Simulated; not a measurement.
# MgCdSeS2: a trial structure relaxed, part 3 of 3

Where does this trial cell of MgCdSeS2 go when cell and atoms are let free?

DFT PBE, scalar-relativistic, plane waves, PAW.

### 4 Full relaxation

The end of the coarse run is made exact in the group found at a tolerance of 0.06 Å and reduced to its primitive cell.

input.yaml

```yaml
crystal:
  lattice:
    - [4.9151876412, 0.0, 0.0]
    - [0.0, 4.9151876412, 0.0]
    - [0.0, 0.0, 5.35367887]
  atoms:
    - { symbol: Mg, position: [0.0, 0.0, 0.0] }
    - { symbol: Cd, position: [0.5, 0.5, 0.5] }
    - { symbol: Se, position: [0.5, 0.5, 0.0] }
    - { symbol: S, position: [0.0, 0.5, 0.5] }
    - { symbol: S, position: [0.5, 0.0, 0.5] }
basis:
  ecutwfc: 420
kpoints:
  mp_grid: { grid: [8, 8, 8] }
hamiltonian:
  xc: pbe
scf:
  occupations: { method: gaussian, width: 0.1 }
output:
  forces: true
  stress: true
  eigenvalues: true
  write_density: true
  write_potential: true
  elf: true
  volumetric_format: npy
relax:
  adjacent_minimum: "off"
  f_tol: 0.01
  max_steps: 80
  cell: { stress_tol: 0.05 }
```

On the command line:

```bash
$ dft run input.yaml --threads 1 --pin off --max-ram 2560MiB --backend cpu --events-out ev --progress --plain --runs-dir out
```

What it wrote, cut to the lines that bear on the results:

```text
Warning: RAYON_NUM_THREADS=1 ignored (pool sized by the plan → 1); use --threads N
[...]
Pseudopotentials: kind: paw
Pseudopotential: Mg, paw, valence charge 10, recommended cutoff 420 eV (normal), Mg.paw
Pseudopotential: Cd, paw, valence charge 20, recommended cutoff 420 eV (normal), Cd.paw
Pseudopotential: Se, paw, valence charge 16, recommended cutoff 420 eV (normal), Se.paw
Pseudopotential: S, paw, valence charge 6, recommended cutoff 420 eV (normal), S.paw
[...]
  cell:  # Å, volume = 128.0211 Å³
    - [4.909780796760621, -1.7548541359398075e-35, 0.0]
    - [-1.7548541359398075e-35, 4.909780796760621, 0.0]
    - [0.0, 0.0, 5.310769142183766]
  atoms:
    - { symbol: Mg, position: [1.0289427920483376e-35, 1.9821211092638112e-36, 0.0] }
    - { symbol: Cd, position: [0.5, 0.5, 0.49999999999999994] }
    - { symbol: Se, position: [0.5, 0.5, 0.0] }
    - { symbol: S, position: [1.0289427920483376e-35, 0.5, 0.49999999999999994] }
    - { symbol: S, position: [0.5, -7.813689778217573e-36, 0.49999999999999994] }
```

Run time: 26 s. Hardware: 1 thread of AMD EPYC 9R45 (Zen 5), shared host; peak memory 0.63 GiB.

The steps of the relaxation:

| step | energy from step 1 (eV/cell) | largest force component (eV/Å) | pressure (GPa) | volume (Å³) |
| --- | --- | --- | --- | --- |
| 1 | 0.0000 | 0.0000 | -0.43 | 129.34 |
| 2 | -0.0021 | 0.0000 | -0.07 | 128.28 |
| 3 | -0.0023 | 0.0000 | 0.02 | 127.99 |
| 4 | -0.0024 | 0.0000 | 0.00 | 128.02 |
| 5 | -0.0022 | 0.0000 | 0.00 | 128.02 |

Step 1 is the start. Step 5 repeats the geometry before it on a plane-wave basis chosen anew for that cell, so its energy need not be comparable with the rows above.

|  | before | after | change |
| --- | --- | --- | --- |
| a (Å) | 4.915 | 4.910 | -0.1 % |
| b (Å) | 4.915 | 4.910 | -0.1 % |
| c (Å) | 5.354 | 5.311 | -0.8 % |
| volume (Å³/atom) | 25.87 | 25.60 | -1.0 % |
| shortest distance (Å) | 2.458 | 2.455 | -0.1 % |
| space group (0.01 Å) | P4/mmm | P4/mmm | same |

The run keeps the 16 symmetry operations of the start, so it could not have lowered the symmetry.

Density in a lattice plane of the grid's cell (edges 4.91 and 5.31 Å, at 0.500 of the third edge), which holds Cd and Se and S.

Ten even steps from '0' (0.02 e/Å³) to '9' (37.88 e/Å³):
```
0000000001353100000000
0000000000111000000000
0000000000000000000000
0000000000000000000000
0000000000000000000000
0000000000000000000000
0000000000000000000000
0000000000121000000000
0000000002343200000000
0000000012565210000000
0000000002343200000000
0000000000121000000000
0000000000000000000000
0000000000000000000000
0000000000000000000000
0000000000000000000000
0000000000000000000000
0000000000111000000000
0000000001353100000000
0000000002696200000000
```
Columns run along the first of these edges and rows up along the second, over one cell in 22 and 20 even steps from the bottom left corner. Atoms in the plane (fractional): Cd at (0.50, 0.50), Se at (0.50, 0.00), S at (0.00, 0.50).

ELF in the same plane.

Values, 12 rows by 12 columns:
```
0.04 0.06 0.27 0.66 0.78 0.69 0.51 0.69 0.78 0.66 0.27 0.06
0.17 0.11 0.09 0.31 0.62 0.72 0.74 0.72 0.62 0.31 0.09 0.11
0.68 0.54 0.20 0.11 0.22 0.31 0.33 0.31 0.22 0.11 0.20 0.54
0.89 0.84 0.62 0.21 0.14 0.23 0.29 0.23 0.14 0.21 0.62 0.84
0.58 0.77 0.78 0.30 0.25 0.50 0.62 0.50 0.25 0.30 0.78 0.77
0.01 0.44 0.80 0.33 0.32 0.65 0.88 0.65 0.32 0.33 0.80 0.44
0.58 0.77 0.78 0.30 0.25 0.50 0.62 0.50 0.25 0.30 0.78 0.77
0.89 0.84 0.62 0.21 0.14 0.23 0.29 0.23 0.14 0.21 0.62 0.84
0.68 0.54 0.20 0.11 0.22 0.31 0.33 0.31 0.22 0.11 0.20 0.54
0.17 0.11 0.09 0.31 0.62 0.72 0.74 0.72 0.62 0.31 0.09 0.11
0.04 0.06 0.27 0.66 0.78 0.69 0.51 0.69 0.78 0.66 0.27 0.06
0.03 0.08 0.42 0.75 0.80 0.49 0.14 0.49 0.80 0.75 0.42 0.08
```
Columns run along the first of these edges and rows up along the second, over one cell in 12 and 12 even steps from the bottom left corner. Atoms in the plane (fractional): Cd at (0.50, 0.50), Se at (0.50, 0.00), S at (0.00, 0.50).

Both are smooth fields of the valence electrons: close to the nuclei they are not physical.

Outside the cores ELF peaks at 0.89 beside S, off the lines to its neighbours, 0.8 Å from S; 0.82 in the shell around Se, 0.8 Å from Se.

### 5 Variant: mp_grid.grid [6, 6, 6], xc lda, ecutwfc left out

input.yaml, as its differences from that of step 4:

```diff
@@ -11,8 +11,6 @@
     - { symbol: S, position: [0.5, 0.0, 0.5] }
-basis:
-  ecutwfc: 420
 kpoints:
-  mp_grid: { grid: [8, 8, 8] }
+  mp_grid: { grid: [6, 6, 6] }
 hamiltonian:
-  xc: pbe
+  xc: lda
 scf:
@@ -21,8 +19,4 @@
   forces: true
+  eigenvalues: true
   stress: true
-  eigenvalues: true
-  write_density: true
-  write_potential: true
-  elf: true
-  volumetric_format: npy
 relax:
```

On the command line:

```bash
$ dft run input.yaml --threads 1 --pin off --max-ram 2560MiB --backend cpu --events-out ev --progress --plain --runs-dir out
```

What it wrote, cut to the lines that bear on the results:

```text
Warning: RAYON_NUM_THREADS=1 ignored (pool sized by the plan → 1); use --threads N
[...]
[... 5 set-up lines as earlier in the session ...]
[...]
  cell:  # Å, volume = 117.8281 Å³
    - [4.802972072964753, 7.955338749593794e-34, 0.0]
    - [7.955338749593794e-34, 4.802972072964753, 0.0]
    - [0.0, 0.0, 5.107738324034058]
  atoms:
    - { symbol: Mg, position: [1.3974336469172658e-35, -8.475672310848148e-37, 0.0] }
    - { symbol: Cd, position: [0.5, 0.5, 0.5] }
    - { symbol: Se, position: [0.5, 0.5, 0.0] }
    - { symbol: S, position: [-1.1020287248416655e-36, 0.5, 0.5] }
    - { symbol: S, position: [0.5, 2.4049481026492335e-36, 0.5] }
```

Run time: 14 s. Hardware: 1 thread of AMD EPYC 9R45 (Zen 5), shared host; peak memory 0.53 GiB.

```csv
run,ending,energy change,pressure (GPa),gap (eV),force (eV/Å),cycles,time
step 4,converged,-,0.0,0.00,0.00,-,26 s
variant,converged,not comparable,0.0,0.00,0.00,-,14 s
```

After a change of functional the difference of the totals has no physical meaning; the final volume goes from 128.02 to 117.83 Å³. The k-point mesh changed too.

### 6 Results

What follows sums up all 3 parts. Changes of volume or cell count from the first structure of part 1.

```
                              quantity                                                                      value
symmetry at the end (tolerance 0.05 Å)                                               space group P4/mmm (No. 123)
                     conventional cell  a = 4.910 Å, b = 4.910 Å, c = 5.311 Å, α = 90.00°, β = 90.00°, γ = 90.00°
                                volume                                                              25.60 Å³/atom
              energy over the elements                                                              +0.28 eV/atom
                       gap on the mesh                                                               none (metal)
```

The space group P4/mmm (No. 123) is kept, and the volume per atom grows by 10.6 % from the first guess. With a positive formation energy it can't be a ground state. No finished test with a distortion of lower symmetry is shown, so the end may be a saddle point. The final runs have no spin polarisation, so no magnetic state was tried and one may lie lower.
